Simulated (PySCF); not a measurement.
# CCl6Fe2N ([Cl3Fe(mu-CN)FeCl3]-): the cost of one run

Computed with PySCF 2.14.0 and routines of our own; the level stands in each step. Atoms count from 0.

## 1. The system as given

10 atoms, charge -1, high-spin multiplicity 11; geometry from: idealised, bond lengths from ionic radii.

The system (extended bridge): [Cl3Fe(mu-CN)FeCl3]-. The metals (Fe(III), Fe(III)) are 4.90 Å apart; the bridge angle is 168°; the spin sites are atom 0 (5 unpaired) and atom 1 (5 unpaired).

## 2. Magnetic exchange: B3LYP/def2-SVP

What the job is given:

```
{"job": {"kind": "bs", "xc": "B3LYP", "basis": "def2-SVP", "grid": 1}, "charge": -1, "high_spin_multiplicity": 11, "spin_sites": [[[0], 5], [[1], 5]]}
Fe    -2.447500    -0.199700    -0.000000
Fe     2.441000     0.184700    -0.000000
C     -0.543200    -0.199700    -0.000000
N      0.616800    -0.199700    -0.000000
Cl    -3.190000    -0.199700     2.102900
Cl    -3.190000     1.621400    -1.051500
Cl    -3.190000    -2.020900    -1.051400
Cl     3.474300    -1.117200     1.487000
Cl     3.279900    -0.194700    -2.031200
Cl     2.748800     2.325400     0.544300
```

Method: B3LYP/def2-SVP high-spin and broken-symmetry single points, gas phase.

Command:

```
$ OMP_NUM_THREADS=1 python exch_run.py task.json out
```

One launch serves the whole session: the jobs run in the order shown.

Q: Estimate the wall time and peak memory of this first job on 1 thread of Intel Xeon 6975P-C, shared host.

About 68 s, with a peak of 0.78 GiB.
